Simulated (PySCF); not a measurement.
# C5H6N2O: runs on many settings, part 2 of 2

PySCF 2.14.0. Atoms count from 0. Earlier steps stand in the parts before.

## Step 4: NMR shieldings: BP86/pcSseg-1

Job settings and geometry (Å):

```
{"job": {"kind": "nmr", "xc": "BP86", "basis": "pcSseg-1", "pop": false, "scf": {"guess": "sap"}}, "charge": 0, "multiplicity": 1}
C     -2.077717    -0.437404    -0.154282
C     -0.589084    -0.482645    -0.089290
N      0.003200    -1.651421    -0.205058
N      1.298442    -1.772433    -0.158991
C      2.055894    -0.710378     0.009242
C      1.536875     0.575469     0.143315
C      0.160869     0.703536     0.092490
O     -0.490649     1.880407     0.204923
H     -2.464843    -1.439701    -0.306818
H     -2.393821     0.211709    -0.969153
H     -2.476890    -0.024786     0.770760
H      3.120414    -0.893420     0.037797
H      2.179242     1.435426     0.279120
H      0.137390     2.605169     0.323777
```

With the program's defaults for keys left out, this is: GIAO BP86/pcSseg-1 NMR shielding, non-relativistic, gas phase.

The program printed:

```text
final grid: 121464 points
cycle   1  E = -366.2469286701  dE =  1.024e+01  |g| = 5.449e+00  |ddm| = 2.737e+01
cycle   2  E = -312.7651963937  dE =  5.348e+01  |g| = 1.548e+01  |ddm| = 3.131e+01
cycle   3  E = -364.6624310865  dE = -5.190e+01  |g| = 7.490e+00  |ddm| = 1.500e+01
cycle   4  E = -376.8394105048  dE = -1.218e+01  |g| = 2.643e+00  |ddm| = 9.315e+00
cycle   5  E = -373.9762900025  dE =  2.863e+00  |g| = 3.856e+00  |ddm| = 6.107e+00
cycle   6  E = -378.6324291571  dE = -4.656e+00  |g| = 7.908e-01  |ddm| = 5.339e+00
cycle   7  E = -378.6831243844  dE = -5.070e-02  |g| = 7.634e-01  |ddm| = 1.403e+00
cycle   8  E = -378.7888297128  dE = -1.057e-01  |g| = 2.252e-01  |ddm| = 7.952e-01
cycle   9  E = -378.7984608049  dE = -9.631e-03  |g| = 1.174e-01  |ddm| = 3.493e-01
cycle  10  E = -378.8021009643  dE = -3.640e-03  |g| = 2.338e-02  |ddm| = 1.382e-01
cycle  11  E = -378.8021923829  dE = -9.142e-05  |g| = 1.104e-02  |ddm| = 2.942e-02
cycle  12  E = -378.8022171355  dE = -2.475e-05  |g| = 2.129e-03  |ddm| = 1.180e-02
cycle  13  E = -378.8022180338  dE = -8.983e-07  |g| = 8.110e-04  |ddm| = 2.113e-03
cycle  14  E = -378.8022181640  dE = -1.302e-07  |g| = 2.911e-04  |ddm| = 1.066e-03
cycle  15  E = -378.8022181838  dE = -1.986e-08  |g| = 5.950e-05  |ddm| = 3.156e-04
cycle  16  E = -378.8022181848  dE = -9.300e-10  |g| = 1.391e-05  |ddm| = 8.704e-05
converged SCF energy = -378.8022181848

GIAO shielding tensors (ppm)
atom      isotropic    diamagn.    paramagn.     s11        s22        s33       span
  0 C      160.433     248.499     -88.066    149.203    151.500    180.594     31.390
  1 C       32.165     253.053    -220.888    -59.955     19.524    136.925    196.880
  2 N     -183.510     324.074    -507.585   -565.937   -182.846    198.253    764.190
  3 N     -163.807     325.787    -489.595   -560.109   -169.214    237.901    798.010
  4 C       31.762     250.332    -218.569    -83.628     47.606    131.310    214.938
  5 C       73.202     260.407    -187.206    -17.116     76.696    160.025    177.141
  6 C       25.118     256.770    -231.652    -65.299     18.786    121.868    187.166
  7 O      193.962     389.797    -195.835    160.616    204.741    216.529     55.913
  8 H       28.658      28.757      -0.099     24.858     26.583     34.532      9.674
  9 H       28.967      29.055      -0.088     24.785     28.478     33.637      8.852
 10 H       28.979      29.034      -0.055     24.836     28.397     33.704      8.868
 11 H       22.690      29.109      -6.419     20.019     20.234     27.818      7.798
 12 H       25.511      32.458      -6.947     22.463     24.103     29.968      7.505
 13 H       27.563      32.282      -4.719     20.869     26.406     35.414     14.545
```

Run time: 25 s. Hardware: 1 thread of Arm Neoverse V2, shared host; peak memory 0.7 GiB.

Key values: δ C6 157.2, C4 150.6, C1 150.1, C5 109.1, H11 9.02, H12 6.20 ppm.

## Step 5: Excited states and response: PBE0/6-311G**

The job, as its differences from that of step 4:

```diff
@@ -1,2 +1,2 @@
-{"job": {"kind": "nmr", "xc": "BP86", "basis": "pcSseg-1", "pop": false, "scf": {"guess": "sap"}}, "charge": 0, "multiplicity": 1}
+{"job": {"kind": "uv", "xc": "PBE0", "basis": "6-311G**", "nstates": 6, "ntriplets": 5, "tda": false}, "charge": 0, "multiplicity": 1}
 C     -2.077717    -0.437404    -0.154282
```

Level: TDDFT PBE0/6-311G**, vertical, gas phase, core orbitals frozen in the response.

The program printed:

```text
coarse grid: 12360 points
cycle   1  E = -378.4221076329  dE =  1.558e+00  |g| = 6.260e-01  |ddm| = 3.437e+00
cycle   2  E = -378.3732925678  dE =  4.882e-02  |g| = 8.275e-01  |ddm| = 1.441e+00
cycle   3  E = -378.4957657860  dE = -1.225e-01  |g| = 1.315e-01  |ddm| = 8.285e-01
cycle   4  E = -378.4987613363  dE = -2.996e-03  |g| = 5.715e-02  |ddm| = 1.137e-01
cycle   5  E = -378.4994545498  dE = -6.932e-04  |g| = 2.091e-02  |ddm| = 7.337e-02
cycle   6  E = -378.4995539861  dE = -9.944e-05  |g| = 5.719e-03  |ddm| = 2.539e-02
cycle   7  E = -378.4995606096  dE = -6.623e-06  |g| = 1.642e-03  |ddm| = 5.598e-03
final grid: 121464 points
cycle   8  E = -378.4925272900  dE = -4.205e-05  |g| = 9.728e-03  |ddm| = 4.284e-02
cycle   9  E = -378.4925006054  dE =  2.668e-05  |g| = 1.484e-02  |ddm| = 2.124e-02
cycle  10  E = -378.4925459722  dE = -4.537e-05  |g| = 2.122e-03  |ddm| = 1.415e-02
cycle  11  E = -378.4925469991  dE = -1.027e-06  |g| = 5.756e-04  |ddm| = 2.071e-03
cycle  12  E = -378.4925470620  dE = -6.292e-08  |g| = 2.190e-04  |ddm| = 6.504e-04
cycle  13  E = -378.4925470724  dE = -1.034e-08  |g| = 3.833e-05  |ddm| = 2.118e-04
cycle  14  E = -378.4925470726  dE = -2.542e-10  |g| = 2.156e-05  |ddm| = 4.764e-05
converged SCF energy = -378.4925470726

Static polarisability (au): isotropic 67.099, principal 36.601 76.547 88.149

Singlet excitations
state   eV       nm        f      main configurations
  1   3.8281    323.9   0.00316   H->L 1.00
  2   4.2697    290.4   0.00062   H->L+1 1.00
  3   5.5445    223.6   0.05354   H-1->L 0.76, H-2->L+1 0.15
  4   6.0383    205.3   0.00046   H-3->L 0.99
  5   6.1709    200.9   0.00194   H->L+2 0.59, H-1->L+1 0.35
  6   6.3639    194.8   0.05256   H->L+2 0.35, H-1->L+1 0.32, H-2->L 0.26

Triplet excitations (Tamm-Dancoff, eV): 3.0567 3.8217 4.2008 4.4839 4.9860
```

It took 19 s on 1 thread of Arm Neoverse V2, shared host; peak memory 0.91 GiB.

The orbitals next to the gap, with their largest atomic shares:

```tsv
orbital	eV	atoms
HOMO−3	-8.70	N3 31 %, N2 31 %, C0 7 %
HOMO−2	-8.36	C5 33 %, N2 24 %, C4 22 %
HOMO−1	-7.47	C1 21 %, N3 20 %, O7 18 %
HOMO	-6.43	N3 42 %, N2 39 %, C4 7 %
LUMO	-0.89	N2 28 %, C5 26 %, C6 15 %
LUMO+1	-0.45	C4 30 %, C1 20 %, N3 18 %
LUMO+2	0.64	H13 64 %, H12 14 %, O7 11 %
```

With each of the 6 states as a Gaussian band of 0.4 eV half-width at 1/e, the curve within the window shown has maxima at 321 nm (ε 140), 223 nm (ε 2,200), 195 nm (ε 2,200) L/(mol cm). Beyond the last state computed it falls off for lack of states. The curve at chosen wavelengths:

```csv
nm,ε (L/mol/cm)
186,1232
194,2212
202,1878
210,1602
218,2060
226,2144
234,1482
241,794
249,293
257,88
265,30
273,25
281,38
289,59
297,84
305,110
313,128
321,136
329,130
336,117
344,95
352,72
360,51
368,34
376,22
384,14
```

Further results of this job:

```tsv
property	computed
dipole moment (D)	4.99
polarisability (Å³)	9.94
HOMO–LUMO gap (eV)	5.54
−ε(HOMO) (eV)	6.43
```

## Step 6: Nuclear shieldings: PBE0/pcSseg-1

The job, as its differences from that of step 5:

```diff
@@ -1,2 +1,2 @@
-{"job": {"kind": "uv", "xc": "PBE0", "basis": "6-311G**", "nstates": 6, "ntriplets": 5, "tda": false}, "charge": 0, "multiplicity": 1}
+{"job": {"kind": "nmr", "xc": "PBE0", "basis": "pcSseg-1", "pop": true, "scf": {"conv": 1e-06}}, "charge": 0, "multiplicity": 1}
 C     -2.077717    -0.437404    -0.154282
```

Method: GIAO PBE0/pcSseg-1 NMR shielding, non-relativistic, gas phase.

The program printed:

```text
final grid: 121464 points
cycle   1  E = -378.2834748839  dE =  1.547e+00  |g| = 6.110e-01  |ddm| = 3.729e+00
cycle   2  E = -378.2376767971  dE =  4.580e-02  |g| = 8.036e-01  |ddm| = 1.427e+00
cycle   3  E = -378.3539751562  dE = -1.163e-01  |g| = 1.263e-01  |ddm| = 8.232e-01
cycle   4  E = -378.3567917914  dE = -2.817e-03  |g| = 5.274e-02  |ddm| = 1.223e-01
cycle   5  E = -378.3573965640  dE = -6.048e-04  |g| = 1.853e-02  |ddm| = 8.076e-02
cycle   6  E = -378.3574739359  dE = -7.737e-05  |g| = 5.659e-03  |ddm| = 2.617e-02
cycle   7  E = -378.3574806317  dE = -6.696e-06  |g| = 1.522e-03  |ddm| = 6.062e-03
cycle   8  E = -378.3574811609  dE = -5.292e-07  |g| = 3.941e-04  |ddm| = 1.675e-03
converged SCF energy = -378.3574811609

GIAO shielding tensors (ppm)
atom      isotropic    diamagn.    paramagn.     s11        s22        s33       span
  0 C      165.816     247.454     -81.638    154.633    157.550    185.265     30.632
  1 C       33.462     252.651    -219.189    -65.468     21.306    144.548    210.015
  2 N     -190.588     323.092    -513.681   -587.282   -195.799    211.316    798.598
  3 N     -168.761     324.000    -492.761   -573.415   -180.533    247.665    821.080
  4 C       32.950     250.101    -217.151    -89.182     46.859    141.174    230.356
  5 C       74.312     260.261    -185.949    -19.164     76.603    165.497    184.662
  6 C       27.339     255.760    -228.420    -70.057     22.602    129.473    199.530
  7 O      209.483     390.182    -180.698    176.338    220.860    231.252     54.914
  8 H       28.578      28.576       0.001     24.310     26.477     34.946     10.637
  9 H       28.946      28.711       0.234     24.571     28.359     33.907      9.336
 10 H       28.956      28.692       0.265     24.622     28.275     33.972      9.349
 11 H       22.573      28.975      -6.402     19.839     20.239     27.641      7.802
 12 H       25.258      32.277      -7.019     22.035     24.069     29.669      7.634
 13 H       27.364      32.138      -4.774     19.812     25.985     36.294     16.483
```

It took 14 s on 1 thread of Arm Neoverse V2, shared host; peak memory 0.93 GiB.

Key values: δ C6 159.6, C4 154.0, C1 153.5, C5 112.6, H11 9.14, H12 6.46 ppm.

## Step 7: Comparing the runs: NMR shifts

Shifts (ppm) of some atoms, chosen among heavy atoms and hydrogens apart, with basis size and wall time:

```tsv
run	C4	C5	H11	H12	N2	N3	O7	functions	time
PBE0/6-311+G(2d,p)	152.1	111.7	9.27	6.57	442.0	419.7	116.9	252	26 s
BP86/pcSseg-1	150.6	109.1	9.02	6.20	448.9	429.2	140.3	166	25 s
PBE0/pcSseg-1	154.0	112.6	9.14	6.46	458.3	436.5	126.6	166	14 s
```

## Step 8: Results

What follows sums up all 2 parts.

| quantity | value |
| --- | --- |
| 13C shifts against TMS (PBE0/6-311+G(2d,p)) | 158.5, 152.8, 152.1, 111.7, 19.7 ppm |
| 1H shifts against TMS (PBE0/6-311+G(2d,p), means over atoms taken as alike) | 9.27, 6.57, 4.13, 2.79 ppm |
| 15N shifts against NH3 (PBE0/6-311+G(2d,p)) | 442.0, 419.7 ppm |
| 17O shifts against H2O (PBE0/6-311+G(2d,p)) | 116.9 ppm |
| largest coupling of the table (PBE0/def2-SVP) | 1J(C,H) C4–H11, 245.4 Hz |
| lowest singlet (PBE0/6-311G**) | 3.83 eV (324 nm), f = 0.003 |
| brightest single state of those computed | state 3, 5.54 eV, f = 0.054 |
| lowest triplet | 3.06 eV |
| range of the shift of O7 | 116.9 to 140.3 ppm |

In words: Single values in the summary come from the first run of each kind that ended normally (PBE0/6-311+G(2d,p); PBE0/def2-SVP; PBE0/6-311G**), which need not be the best level. NICS(1)zz of -27 ppm above the planar ring from C1 marks a diatropic (aromatic) ring current. Of the pairs tabulated at PBE0/def2-SVP, C4–H11 couples most strongly (245.4 Hz; Fermi contact 245.0 Hz). The first singlet state (HOMO→LUMO 1.00) lies at 3.83 eV and is weak; of the 6 states computed, the strongest absorption comes from state 3 at 5.54 eV (the last state computed is bright too, and its partners may lie past the list). The lowest triplet lies 0.77 eV below the lowest singlet (triplets in Tamm-Dancoff, singlets in full TDDFT). In ppm, O7 moves most: its shift spreads over 23.4 ppm, from 116.9 (PBE0/6-311+G(2d,p)) to 140.3 (BP86/pcSseg-1). Couplings from bases without tight functions are rough.
